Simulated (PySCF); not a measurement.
# C₂H₇BNP: runs on many settings, part 2 of 2

PySCF 2.14.0. Atoms count from 0. The steps go on from the part before.

## Step 6: J couplings: PBE0/6-31G*

The job: settings as JSON, then the geometry in Å.

```
{"job": {"kind": "j", "xc": "PBE0", "basis": "6-31G*"}, "charge": 0, "multiplicity": 1}
C     -1.241265    -0.926943    -0.083416
B     -0.407546     0.373359     0.440138
P      1.472348    -0.024023     0.169693
C     -0.576941     1.616742    -0.478980
N     -0.697959     2.530888    -1.163714
H     -1.032658    -1.164603    -1.127544
H     -1.022338    -1.817885     0.506080
H     -2.312101    -0.752609    -0.007781
H     -0.546796     0.648724     1.592073
H      1.861785    -0.328602    -1.120144
H      2.428692     0.936916     0.437561
H      2.075978    -1.092649     0.810006
```

With the program's defaults for keys left out, this is: PBE0/6-31G* indirect spin-spin coupling, non-relativistic, gas phase.

Output:

```text
coarse grid: 10288 points
cycle   1  E = -500.9847190584  dE =  4.159e-01  |g| = 4.700e-01  |ddm| = 3.154e+00
cycle   2  E = -500.9374590278  dE =  4.726e-02  |g| = 6.764e-01  |ddm| = 1.311e+00
cycle   3  E = -501.0465038987  dE = -1.090e-01  |g| = 1.830e-01  |ddm| = 6.942e-01
cycle   4  E = -501.0543557792  dE = -7.852e-03  |g| = 4.180e-02  |ddm| = 1.914e-01
cycle   5  E = -501.0547362526  dE = -3.805e-04  |g| = 1.082e-02  |ddm| = 4.301e-02
cycle   6  E = -501.0547714526  dE = -3.520e-05  |g| = 1.146e-03  |ddm| = 1.411e-02
cycle   7  E = -501.0547718176  dE = -3.650e-07  |g| = 2.790e-04  |ddm| = 1.722e-03
final grid: 94152 points
cycle   8  E = -501.0066876750  dE = -1.810e-05  |g| = 6.446e-03  |ddm| = 1.967e-02
cycle   9  E = -501.0066861674  dE =  1.508e-06  |g| = 6.965e-03  |ddm| = 1.516e-02
cycle  10  E = -501.0066999711  dE = -1.380e-05  |g| = 5.845e-04  |ddm| = 7.665e-03
cycle  11  E = -501.0067000536  dE = -8.258e-08  |g| = 2.402e-04  |ddm| = 7.817e-04
cycle  12  E = -501.0067000640  dE = -1.041e-08  |g| = 1.059e-04  |ddm| = 2.317e-04
cycle  13  E = -501.0067000666  dE = -2.575e-09  |g| = 1.639e-05  |ddm| = 9.702e-05
cycle  14  E = -501.0067000667  dE = -7.287e-11  |g| = 1.717e-06  |ddm| = 2.218e-05
converged SCF energy = -501.0067000667

Indirect spin-spin couplings (Hz)
  i      j    bonds     total        FC       PSO       DSO        SD
  0 C    1 B    1     69.377    69.024    -0.308     0.230     0.430
  0 C    2 P    2      2.554     3.094    -0.270     0.017    -0.286
  0 C    3 C    2     -2.474    -2.477    -0.048     0.052         -
  0 C    4 N    3     -1.030    -1.048     0.020     0.025    -0.027
  0 C    5 H    1    134.261   132.251     1.360     0.650         -
  0 C    6 H    1    130.835   128.801     1.407     0.627         -
  0 C    7 H    1    140.696   138.892     1.199     0.604         -
  0 C    8 H    2     -6.060    -6.134     0.135    -0.061         -
  0 C    9 H    3      1.138     1.162     0.027    -0.050         -
  0 C   10 H    3      9.032     9.370     0.126    -0.464         -
  0 C   11 H    3     -0.219    -0.155     0.037    -0.101         -
  1 B    2 P    1     75.518    77.089    -3.208     0.230     1.407
  1 B    3 C    1     94.736    94.927    -0.838     0.326     0.321
  1 B    4 N    2     -0.075     0.050    -0.103     0.069    -0.091
  1 B    5 H    2     -5.023    -4.999     0.038    -0.112     0.051
  1 B    6 H    2     -4.882    -4.908     0.059    -0.106     0.073
  1 B    7 H    2     -2.553    -2.695     0.140    -0.095     0.096
  1 B    8 H    1    133.340   132.570    -0.631     1.154     0.247
  1 B    9 H    2     -0.711    -0.314     0.036    -0.429    -0.004
  1 B   10 H    2     -0.756    -0.306     0.046    -0.487    -0.009
  1 B   11 H    2      2.126     2.573     0.047    -0.493    -0.001
  2 P    3 C    2      1.014     1.042     0.300     0.089    -0.417
  2 P    4 N    3     -6.934    -6.786     0.276     0.033    -0.457
  2 P    5 H    3     10.059     9.963     0.131     0.049    -0.085
  2 P    6 H    3      7.708     7.642     0.156     0.010    -0.100
  2 P    7 H    3     54.849    54.612     0.649    -0.522     0.110
  2 P    8 H    2     -6.148    -6.714     0.092    -0.051     0.525
  2 P    9 H    1    336.440   334.295     0.955     0.407     0.783
  2 P   10 H    1    329.671   327.372     1.174     0.383     0.742
  2 P   11 H    1    309.863   307.377     1.413     0.377     0.695
  3 C    4 N    1    -17.215   -14.466     2.045    -0.002    -4.791
  3 C    5 H    3      2.037     1.929    -0.060     0.168         -
  3 C    6 H    3      8.779     8.837     0.202    -0.261         -
  3 C    7 H    3      2.103     2.039    -0.043     0.107         -
  3 C    8 H    2     -9.918    -9.995    -0.074     0.150         -
  3 C    9 H    3      0.778     0.779    -0.053     0.052         -
  3 C   10 H    3      0.347     0.361    -0.049     0.035         -
  3 C   11 H    3     10.556    10.884     0.102    -0.430         -
  4 N    6 H    4     -0.273    -0.313    -0.132     0.152     0.020
  4 N    8 H    3     -1.779    -1.697    -0.245     0.156     0.007
  4 N    9 H    4      0.172     0.147     0.015     0.046    -0.036
  4 N   10 H    4      0.174     0.143     0.020     0.047    -0.036
  4 N   11 H    4     -0.701    -0.811    -0.068     0.176     0.002
  5 H    6 H    2    -15.785   -14.899     1.515    -2.401         -
  5 H    7 H    2    -18.025   -17.096     1.475    -2.404         -
  5 H    8 H    3      9.810    10.598     1.200    -1.988         -
  5 H    9 H    4      0.296    -0.185    -0.484     0.965         -
  5 H   10 H    4     -1.579    -0.331     0.447    -1.694         -
  5 H   11 H    4     -0.620    -0.138     0.141    -0.624         -
  6 H    7 H    2    -18.152   -17.212     1.545    -2.485         -
  6 H    8 H    3      2.851     2.945     0.172    -0.267         -
  6 H    9 H    4     -0.649    -0.220     0.164    -0.593         -
  6 H   10 H    4     -1.553    -0.290     0.465    -1.728         -
  6 H   11 H    4      0.185    -0.070    -0.330     0.585         -
  7 H    8 H    3      3.467     3.629     0.231    -0.393         -
  7 H    9 H    4     -1.406    -0.836     0.651    -1.221         -
  7 H   10 H    4      5.996     6.944     0.695    -1.643         -
  7 H   11 H    4     -1.482    -0.841     0.653    -1.294         -
  8 H    9 H    3     16.831    18.502     0.716    -2.387         -
  8 H   10 H    3      0.158     0.730     0.126    -0.698         -
  8 H   11 H    3     -0.594     0.042     0.155    -0.790         -
  9 H   10 H    2    -13.690   -12.342     0.295    -1.642         -
  9 H   11 H    2    -12.620   -11.267     0.301    -1.653         -
 10 H   11 H    2    -11.973   -10.575     0.340    -1.738         -
```

Wall time 6.6 s (1 thread of AMD EPYC 7R13, shared host); peak memory 0.5 GiB.

The basis is not made for couplings: without tight functions at the nuclei these values are rough.

In short: J(P2,H9) 325.3 Hz, J(C0,H5) 135.3 Hz, J(B1,H8) 133.3 Hz (means over like pairs).

## Step 7: Run by run: electronic excitations

Excitations and ground-state properties, with basis size and wall time:

```csv
run,lowest singlet (eV),brightest (eV),f,gap (eV),α (Å³),μ (D),functions,time
PBE0/def2-SVPD,6.59,7.46,0.050,8.08,10.30,6.41,160,13 s
PBE0/3-21G,6.93,6.93,0.003,8.38,8.14,6.36,63,2.4 s
```

## Step 8: Run by run: spin-spin couplings

Couplings (Hz), each a mean over the pairs like the one named, with basis size and wall time:

```csv
run,P2–H9,C0–H5,B1–H8,B1–C3,C0–B1,B1–P2,P2–H5,functions,time
PBE0/def2-TZVP,281.7,114.3,107.8,71.2,44.2,32.4,26.8,203,27 s
PBE0/6-31G*,325.3,135.3,133.3,94.7,69.4,75.5,24.2,88,6.6 s
```

## Step 9: What came out

What follows sums up all 2 parts.

| quantity | value |
| --- | --- |
| ¹³C shifts against TMS (PBE0/pcSseg-1) | 133.2, 0.6 ppm |
| ¹H shifts against TMS (PBE0/pcSseg-1, means over atoms taken as alike) | 3.74, 2.16, 0.18 ppm |
| ¹¹B shifts against BF3·OEt2 (PBE0/pcSseg-1) | -42.9 ppm |
| ³¹P shifts against H3PO4 (PBE0/pcSseg-1) | -164.4 ppm |
| ¹⁵N shifts against NH3 (PBE0/pcSseg-1) | 338.8 ppm |
| potential on the surface of density 0.002 e/bohr³, 1st and 99th percentile | -2.15 V and 1.97 V |
| lowest singlet (PBE0/def2-SVPD) | 6.59 eV (188 nm), f = 0.003 |
| brightest single state of those computed | state 6, 7.46 eV, f = 0.050 |
| lowest triplet | 5.86 eV |
| largest coupling of the table (PBE0/def2-TZVP) | ¹J(P,H) P2–H9, 281.7 Hz (mean over like pairs) |
| range of the lowest singlet | 6.59 to 6.93 eV |
| range of J(P2,H9), mean over like pairs | 281.7 to 325.3 Hz |

In words: Single values in the summary come from the first sound run of each kind (PBE0/pcSseg-1; PBE0/def2-SVPD; PBE0/def2-TZVP), which need not be the best level. At PBE0/pcSseg-1: The widest tensor belongs to N4: span 543 ppm, with a paramagnetic part of -410 ppm. The first singlet state (HOMO→LUMO 0.92) lies at 6.59 eV and is weak; of the 6 states computed, the strongest absorption comes from state 6 at 7.46 eV (the last computed, so partners may be missing). The lowest triplet lies 0.74 eV below the lowest singlet (triplets in Tamm-Dancoff, singlets in full TDDFT). Of the pairs tabulated at PBE0/def2-TZVP, P2–H9 (mean over like pairs) couples most strongly (281.7 Hz; Fermi contact 278.7 Hz). The lowest singlet runs from 6.59 eV (PBE0/def2-SVPD) to 6.93 eV (PBE0/3-21G), while the orbital gap spans 8.08 to 8.38 eV. Some runs use the Tamm-Dancoff approximation and others full TDDFT, which shifts states apart from functional and basis. The lowest state need not be the same one in every run. The runs solved for a few states only, so the brightest column depends on that window. The coupling P2–H9, as a mean over pairs of its kind, runs from 281.7 Hz (PBE0/def2-TZVP) to 325.3 Hz (PBE0/6-31G*). Couplings from bases without tight functions are rough.
